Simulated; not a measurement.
**Co (omega type): how the settings move a single-point run**

Question: which choices in the input matter for Co (omega type)?

Program: an electronic-structure code. Level of theory: reference: DFT, PBE, norm-conserving pseudopotentials, the program's default files, scalar-relativistic. These are calculated values, not measurements.

2 further runs of the same task are left out: 2 that didn't finish.

## Step 1: The structure to begin with

It takes space group P6/mmm (No. 191, hexagonal). Conventional cell: a = 3.631 Å, b = 3.631 Å, c = 2.207 Å, α = 90.00°, β = 90.00°, γ = 120.00°. Co (site symmetry 6/mmm) has 14 Co at 2.21 to 2.37 Å as nearest neighbours. Co (site symmetry -6m2) is surrounded by 11 Co at 2.10 to 2.37 Å.

Structure file:

```cif
data_structure
_symmetry_space_group_name_H-M 'P 1'
_symmetry_Int_Tables_number 1
_cell_length_a 3.6313
_cell_length_b 3.6313
_cell_length_c 2.2067
_cell_angle_alpha 90.000
_cell_angle_beta 90.000
_cell_angle_gamma 120.000
_cell_volume 25.20
loop_
_atom_site_label
_atom_site_type_symbol
_atom_site_fract_x
_atom_site_fract_y
_atom_site_fract_z
_atom_site_occupancy
Co1 Co 0.00000 0.00000 0.00000 1
Co2 Co 0.33333 0.66667 0.50000 1
Co3 Co 0.66667 0.33333 0.50000 1
```

## Step 2: Reference

The input, input.yaml:

```yaml
crystal:
  lattice:
    - [3.631335663, 0.0, 0.0]
    - [-1.8156678315, 3.1448289338, 0.0]
    - [0.0, 0.0, 2.2067168637]
  atoms:
    - { symbol: Co, position: [0.0, 0.0, 0.0], spin: 1.7 }
    - { symbol: Co, position: [0.3333333333, 0.6666666667, 0.5], spin: 1.7 }
    - { symbol: Co, position: [0.6666666667, 0.3333333333, 0.5], spin: 1.7 }
magnetization:
  spin_polarized: true
kpoints:
  mp_grid: { grid: [10, 10, 14] }
scf:
  occupations: { method: fermi_dirac, width: 0.05 }
hamiltonian:
  xc: pbe
  pseudopotentials: { kind: nc }
output:
  forces: true
  stress: true
  eigenvalues: true
```

Run with:

```console
$ dft run input.yaml --threads 2 --pin off --max-ram 6144MiB --backend cpu --events-out ev --progress --plain --runs-dir out
```

Excerpt of the output:

```text
[...]
Basis set: ecut = 1306.14654 eV, 2713 PW (Γ), exchange–correlation on 90×90×54 points (8 copies of the dense FFT grid, shifted against one another)
[...]
Magnetic group: BNS 191.233 (UNI 1463), of the structure as read, at distance tolerance 2.9e-5 Å
k-points: 112 of 1400
[...]
SCF iter   1: F=—  HF=-12490.635609 eV  |F-HF|=—  |Δ(HF+E_count)|=         —  Δρ=9.58e-2 (↑9.58e-2 ↓7.28e-2)  dr2=6.34e-1  dr2_m=1.42e0  M=4.082 μB ∫|m|=4.125 μB  β_m=0.30  ethr=1.24e-3  ⟨swp⟩=1.0  Hψ=37636  notcnv=0
preconditioner: auto → none  [metal: Δε(μ)=0.008 eV  Ē_g=11.036 eV  σ=0.050 eV  W_gap=0.04  n_scr=8 (ndim 8)  ℏωp=38.4 eV  f_vac=0.000  D(μ)=2.97/eV (n_scr^D=44)  sad-step TF]
SCF iter   2: F=—  HF=-12490.648406 eV  |F-HF|=—  |Δ(HF+E_count)|=   1.28e-2  Δρ=6.33e-2 (↑6.33e-2 ↓5.50e-2)  dr2=2.36e-1  dr2_m=7.30e-1  M=4.076 μB ∫|m|=4.158 μB  β_m=0.30  ethr=1.24e-3  ⟨swp⟩=2.1  Hψ=10140  notcnv=0
[...]
SCF iter  11: F=—  HF=-12490.769759 eV  |F-HF|=—  |Δ(HF+E_count)|=   1.06e-7  Δρ=2.03e-5 (↑1.33e-5 ↓2.03e-5)  dr2=4.35e-8  dr2_m=5.07e-8  M=4.089 μB ∫|m|=4.359 μB  β_m=0.95  ethr=1.96e-10  ⟨swp⟩=9.5  Hψ=35586  notcnv=0
SCF iter  12: F=-12490.769759 eV  HF=-12490.769759 eV  |F-HF|=4.75e-8  |Δ(HF+E_count)|=   1.23e-8  Δρ=1.28e-5 (↑6.53e-6 ↓1.28e-5)  dr2=5.35e-8  dr2_m=8.57e-9  M=4.089 μB ∫|m|=4.359 μB  ethr=8.52e-11  ⟨swp⟩=3.5  Hψ=20660  notcnv=0
[...]
SCF converged after 12 iterations
Magnetization: 4.0889 μB (27.5444 up, 23.4556 down)
[...]
Free energy (F): -12490.769759 eV
[...]
E sigma→0 (E₀):  -12490.760020 eV
[...]
Fermi energy:    26.064555 eV
[...]
  P = ⅓ Tr σ = 106.1939 GPa (1061.939 kbar)
[...]
```

Wall time 55 s (2 threads of Arm Neoverse N1, shared host); peak memory 0.74 GiB.

## Step 3: Variant: occupations.method tetrahedron, width left out

Edit input.yaml of step 2 so:

```diff
@@ -14,3 +14,3 @@
 scf:
-  occupations: { method: fermi_dirac, width: 0.05 }
+  occupations: { method: tetrahedron }
 hamiltonian:
```

Run with:

```console
$ dft run input.yaml --threads 2 --pin off --max-ram 6144MiB --backend cpu --events-out ev --progress --plain --runs-dir out
```

Standard output:

```text
Warning: output.forces, output.stress, relax.cell or npt_langevin: where a Kohn–Sham band that disperses or a degenerate level is filled in part under the method tetrahedron, the forces or the stress that this run publishes need not agree with its energy (scf.occupations.method in the input reference, under Limitations); prefer a smearing scheme for the forces or the stress
Engine: dft
Pseudopotentials: kind: nc
Pseudopotential: Co, nc, valence charge 17, recommended cutoff 1306.14654 eV (normal), Co.nc.paw (PseudoDojo's, or run here from an input of PseudoDojo's: the run reads no file of this project's for it)
Functional definition: PBE
  parameter kappa = 0.804
  parameter beta = 0.06672455060314922
  exchange = pbe_x(kappa = kappa, mu = beta*pi^2/3)
  correlation = pbe_c(beta = beta)
Crystal: 3 atoms, lattice volume = 25.201 Å³
Basis set: ecut = 1306.14654 eV, 2713 PW (Γ), exchange–correlation on 90×90×54 points (8 copies of the dense FFT grid, shifted against one another)
Bands: 34, of which v1, the nominal top of the filled ones, is band 26 counted from 1 (25 counted from 0)
Symmetry: 24 space group operations
Space group: P6/mmm (ITA 191), of the structure as read, at distance tolerance 2.9e-5 Å
Magnetic group: BNS 191.233 (UNI 1463), of the structure as read, at distance tolerance 2.9e-5 Å
k-points: 112 of 1400
Non-local potential: Co, projectors of the file, l = 0: 2, l = 1: 2, l = 2: 2
Initial density: superposition of atomic densities (chi_scale 0.1, normalization cell)
Starting moments: Σ|m| = 5.1 μB on 3 of 3 sites
Initial wavefunctions: pseudopotential atomic-orbital guess
Functional: x = pbe(κ = 0.804, μ = 0.2195149727645171), c = pbe(β = 0.06672455060314922)
iter 1 solved again at ethr=1.24e-3 eV; its pass at ethr=3.10e-3 eV (dr2=6.30e-1 eV) is discarded
SCF iter   1: F=—  HF=-12490.626865 eV  |F-HF|=—  |Δ(HF+E_count)|=         —  Δρ=9.58e-2 (↑9.58e-2 ↓7.27e-2)  dr2=6.33e-1  dr2_m=1.42e0  M=4.073 μB ∫|m|=4.120 μB  β_m=0.30  ethr=1.24e-3  ⟨swp⟩=1.0  Hψ=37797  notcnv=0
preconditioner: auto → none  [metal: no gap  n_scr=8 (ndim 8)  ℏωp=38.4 eV  f_vac=0.000  sad-step TF]
SCF iter   2: F=—  HF=-12490.639108 eV  |F-HF|=—  |Δ(HF+E_count)|=   1.22e-2  Δρ=6.30e-2 (↑6.30e-2 ↓5.52e-2)  dr2=2.34e-1  dr2_m=7.28e-1  M=4.069 μB ∫|m|=4.156 μB  β_m=0.30  ethr=1.24e-3  ⟨swp⟩=2.1  Hψ=10180  notcnv=0
SCF iter   3: F=—  HF=-12490.745903 eV  |F-HF|=—  |Δ(HF+E_count)|=   1.07e-1  Δρ=6.27e-2 (↑4.28e-2 ↓6.27e-2)  dr2=1.29e0  dr2_m=4.01e-1  M=4.048 μB ∫|m|=4.174 μB  β_m=0.30  ethr=4.59e-4  ⟨swp⟩=3.3  Hψ=14187  notcnv=0  defer=132
SCF iter   4: F=—  HF=-12490.706911 eV  |F-HF|=—  |Δ(HF+E_count)|=   3.90e-2  Δρ=3.01e-2 (↑2.86e-2 ↓3.01e-2)  dr2=6.03e-3  dr2_m=1.94e-1  M=4.041 μB ∫|m|=4.197 μB  β_m=0.30  ethr=4.59e-4  ⟨swp⟩=2.3  Hψ=10269  notcnv=0  defer=573
SCF iter   5: F=—  HF=-12490.729153 eV  |F-HF|=—  |Δ(HF+E_count)|=   2.22e-2  Δρ=2.16e-2 (↑2.08e-2 ↓2.16e-2)  dr2=3.52e-3  dr2_m=1.03e-1  M=4.035 μB ∫|m|=4.216 μB  β_m=1.00  ethr=1.18e-5  ⟨swp⟩=2.8  Hψ=13787  notcnv=0  defer=577
SCF iter   6: F=—  HF=-12490.757961 eV  |F-HF|=—  |Δ(HF+E_count)|=   2.88e-2  Δρ=4.74e-3 (↑3.30e-3 ↓4.74e-3)  dr2=1.65e-3  dr2_m=3.13e-3  M=4.034 μB ∫|m|=4.284 μB  β_m=1.00  ethr=6.90e-6  ⟨swp⟩=3.4  Hψ=15618  notcnv=0  defer=577
SCF iter   7: F=—  HF=-12490.759736 eV  |F-HF|=—  |Δ(HF+E_count)|=   1.78e-3  Δρ=2.06e-3 (↑1.86e-3 ↓2.06e-3)  dr2=1.63e-4  dr2_m=5.91e-4  M=4.049 μB ∫|m|=4.318 μB  β_m=1.00  ethr=3.23e-6  ⟨swp⟩=2.7  Hψ=11909  notcnv=0  defer=577
SCF iter   8: F=—  HF=-12490.760088 eV  |F-HF|=—  |Δ(HF+E_count)|=   3.51e-4  Δρ=1.24e-3 (↑7.85e-4 ↓1.24e-3)  dr2=2.72e-4  dr2_m=1.40e-4  M=4.056 μB ∫|m|=4.332 μB  β_m=1.00  ethr=3.19e-7  ⟨swp⟩=3.1  Hψ=14874  notcnv=0  defer=577
SCF iter   9: F=—  HF=-12490.760154 eV  |F-HF|=—  |Δ(HF+E_count)|=   6.59e-5  Δρ=4.55e-4 (↑4.55e-4 ↓4.15e-4)  dr2=8.48e-5  dr2_m=2.49e-5  M=4.060 μB ∫|m|=4.338 μB  β_m=0.30  ethr=3.19e-7  ⟨swp⟩=2.2  Hψ=8907  notcnv=0  defer=577
Mixer restart at iter 9: flushing history
spin-set hold released at iteration 9 (site moments contracting): the magnetisation degrees of freedom join the quasi-Newton model from the next iteration; the mixer history was flushed
SCF iter  10: F=—  HF=-12490.760195 eV  |F-HF|=—  |Δ(HF+E_count)|=   4.12e-5  Δρ=1.67e-3 (↑5.42e-4 ↓1.67e-3)  dr2=1.15e-3  dr2_m=1.07e-4  M=4.061 μB ∫|m|=4.339 μB  β_m=0.30  ethr=1.66e-7  ⟨swp⟩=3.3  Hψ=12354  notcnv=0  defer=577
SCF iter  11: F=—  HF=-12490.760154 eV  |F-HF|=—  |Δ(HF+E_count)|=   4.12e-5  Δρ=3.33e-4 (↑3.33e-4 ↓2.83e-4)  dr2=1.77e-5  dr2_m=1.75e-5  M=4.061 μB ∫|m|=4.340 μB  β_m=0.15  ethr=1.66e-7  ⟨swp⟩=3.2  Hψ=12277  notcnv=0  defer=577
SCF iter  12: F=—  HF=-12490.760160 eV  |F-HF|=—  |Δ(HF+E_count)|=   6.46e-6  Δρ=2.30e-4 (↑2.30e-4 ↓2.18e-4)  dr2=3.44e-7  dr2_m=1.09e-5  M=4.062 μB ∫|m|=4.341 μB  β_m=0.32  ethr=3.48e-8  ⟨swp⟩=1.6  Hψ=7530  notcnv=0  defer=577
SCF iter  13: F=—  HF=-12490.760167 eV  |F-HF|=—  |Δ(HF+E_count)|=   7.39e-6  Δρ=4.91e-5 (↑3.76e-5 ↓4.91e-5)  dr2=1.77e-7  dr2_m=3.64e-7  M=4.065 μB ∫|m|=4.344 μB  β_m=0.38  ethr=6.74e-10  ⟨swp⟩=4.0  Hψ=18517  notcnv=0  defer=577
iter 14 did not close the SCF: its close was put off for a magnetic moment that had not settled (scf_convergence_deferred on its scf_iter line)
SCF iter  14: F=-12490.760170 eV  HF=-12490.760170 eV  |F-HF|=1.11e-8  |Δ(HF+E_count)|=   2.22e-6  Δρ=2.45e-5 (↑1.54e-5 ↓2.45e-5)  dr2=3.48e-8  dr2_m=8.14e-8  M=4.065 μB ∫|m|=4.345 μB  β_m=0.61  ethr=1.96e-10  ⟨swp⟩=7.8  Hψ=30468  notcnv=0
iter 15 met the thresholds in force, and the SCF goes on: an eigenvalue changes by 92.77 meV, over its tolerance of 10.00 meV (output.eigenvalues, Limitations)
SCF iter  15: F=-12490.760170 eV  HF=-12490.760170 eV  |F-HF|=1.43e-9  |Δ(HF+E_count)|=   3.87e-7  Δρ=6.01e-6 (↑4.45e-6 ↓6.01e-6)  dr2=2.78e-9  dr2_m=5.52e-9  M=4.065 μB ∫|m|=4.345 μB  β_m=0.67  ethr=6.82e-11  ⟨swp⟩=2.6  Hψ=26887  notcnv=0
SCF iter  16: F=-12490.760170 eV  HF=-12490.760170 eV  |F-HF|=3.02e-9  |Δ(HF+E_count)|=   4.26e-8  Δρ=3.62e-6 (↑9.32e-7 ↓3.62e-6)  dr2=3.37e-9  dr2_m=8.42e-10  M=4.065 μB ∫|m|=4.345 μB  ethr=5.44e-12  ⟨swp⟩=1.8  Hψ=23070  notcnv=0
SCF 1 converged in 16 iterations: F = -12490.760170 eV  dr2 = 3.37e-9
this state was not tested for a lower state beside it, because cold or Methfessel-Paxton smearing, or corrected tetrahedra, fill the levels in a way that the test cannot read (fill_not_monotonic; see scf.lower_state_search)
SCF converged after 16 iterations
an eigenvalue changed by more than its tolerance at an iteration that met the thresholds in force, so the SCF went on 1 time: the last check found none over its tolerance
Magnetization: 4.0649 μB (27.5324 up, 23.4676 down)
Absolute magnetization: 4.3448 μB (∫|ρ↑−ρ↓|)
Spin contamination: 0.0446 ħ² per cell (⟨S²⟩ above its minimum at these occupations)
Per-site moments (μB) at R_I (Å): [(1.4573638358946073, 0.91027070627625), (1.3579644965968751, 0.864827956798631), (1.3579644965968758, 0.864827956798631)]
Free energy (F): -12490.760170 eV
Harris-Foulkes:  -12490.760170 eV  (|F-HF|=3.02e-9)
Internal energy: -12490.760153 eV  (E = F + TS)
E sigma→0 (E₀):  -12490.760170 eV
Entropy (-TS):   -0.000017 eV (-0.006 meV/atom)
Fermi energy:    26.068313 eV
--- Per-component energies (eV) ---
  E_band       = -388.708309
  E_kinetic    = 5554.508061
  E_local      = -8037.360921  (includes V_loc(G=0)·N_el)
  E_nonlocal   = -1532.374027
  E_hartree    = 2677.996287
  E_xc         = -2298.667549
  E_vxc        = -1729.473482  (∫ρ·V_xc dr)
  E_ewald      = -8854.862003
  E_smearing   = -0.000017  (= −TS)
  E_closure    = 0.000000  (closes the sum)
  Σ components = -12490.760170   (vs F -12490.760170, Δ=0.00e0)
--- Forces (eV/Å), atoms counted from 1 ---
  atom   1  Co     0.00000000     0.00000000     0.00000000
  atom   2  Co     0.00000000    -0.00000000     0.00000000
  atom   3  Co     0.00000000     0.00000000     0.00000000
  max |Σ_I F_I| component: 9.25e-18 eV/Å
--- Stress (GPa, compression-positive) ---
      105.635974       0.000000       0.000000
        0.000000     105.635974       0.000000
        0.000000       0.000000     106.584502
  P = ⅓ Tr σ = 105.9521 GPa (1059.521 kbar)
--- Band table (eV; the first three rows and the last of 224) ---
  k-point 0 ↑: bands = ["-70.2808", "-70.0429", "-70.0061", "-33.8289", "-33.8289", "-33.5240", "-33.5240", "-33.2886", "-33.1281", "-33.0911", "-33.0911", "-33.0399", "15.3508", "19.7902", "21.6347", "21.6347", "21.6876", "21.6876", "22.0523", "22.5213", "23.2160", "23.2160", "23.8297", "23.8297", "24.0211", "24.0211", "25.8033", "25.8033", "34.0921", "34.0921", "34.1255", "34.1255", "37.8738", "37.9390"]
  k-point 1 ↑: bands = ["-70.2758", "-70.0391", "-70.0031", "-33.8253", "-33.8253", "-33.5164", "-33.5164", "-33.3164", "-33.1549", "-33.0931", "-33.0931", "-33.0699", "15.5281", "19.9165", "21.5089", "21.5089", "21.6047", "21.6047", "22.2408", "22.6500", "23.1321", "23.1321", "23.9870", "23.9870", "23.9962", "23.9962", "25.7594", "25.7594", "34.2578", "34.2578", "34.3138", "34.3138", "37.8894", "37.9545"]
  k-point 2 ↑: bands = ["-70.2617", "-70.0284", "-69.9948", "-33.8154", "-33.8154", "-33.4944", "-33.4944", "-33.3941", "-33.2295", "-33.1535", "-33.0993", "-33.0993", "16.0446", "20.2656", "21.1665", "21.1665", "21.3801", "21.3801", "22.7845", "23.0329", "23.0461", "23.0461", "23.9062", "23.9062", "24.2766", "24.2766", "25.6643", "25.6643", "34.7338", "34.7338", "34.8520", "34.8520", "37.8610", "37.9959"]
  k-point 111 ↓: bands = ["-68.6422", "-68.6146", "-68.4102", "-32.4249", "-32.3154", "-32.2783", "-31.9854", "-31.9703", "-31.8745", "-31.6574", "-31.6442", "-31.5586", "20.0512", "21.3929", "21.9146", "21.9586", "22.1356", "22.2057", "23.6785", "24.2997", "24.5624", "24.7040", "25.7378", "27.2841", "27.4284", "27.4647", "27.7609", "28.7056", "30.8393", "32.2883", "35.5405", "35.7654", "36.8774", "44.7617"]
```

It took 72 s on 2 threads of Arm Neoverse N1, shared host; peak memory 0.75 GiB.

Changing the smearing leaves the energy as it was (0.0 meV/atom). Cost: 16 SCF cycles against 12.

## Step 4: Side by side

```csv
run,ending,energy change,pressure (GPa),abs. moment (μB),force (eV/Å),cycles,time
reference,converged,0,106.2,4.36,0.00,12,55 s
"1: occupations.method tetrahedron, width left out",converged,0.0 meV/atom (σ→0),106.0,4.34,0.00,16,72 s
```

Residual by cycle in the longest SCF loop of each run; runs are numbered as in the table. The quantity is the density residual dr2, in eV.

```csv
cycle,reference,run 1
1,0.634,0.633
2,0.236,0.234
4,0.00886,0.00603
5,0.00302,0.00352
6,0.00128,0.00165
8,1.5e-5,2.7e-4
9,3.5e-5,8.5e-5
11,4.3e-8,1.8e-5
12,5.4e-8,3.4e-7
13,-,1.8e-7
15,-,2.8e-9
16,-,3.4e-9
```

What this shows: Changing the smearing leaves the energy as it was (0.0 meV/atom). Cost: 16 SCF cycles against 12. The structure is not at rest: the sound run finds 106 GPa, so these are no properties of the relaxed crystal. 
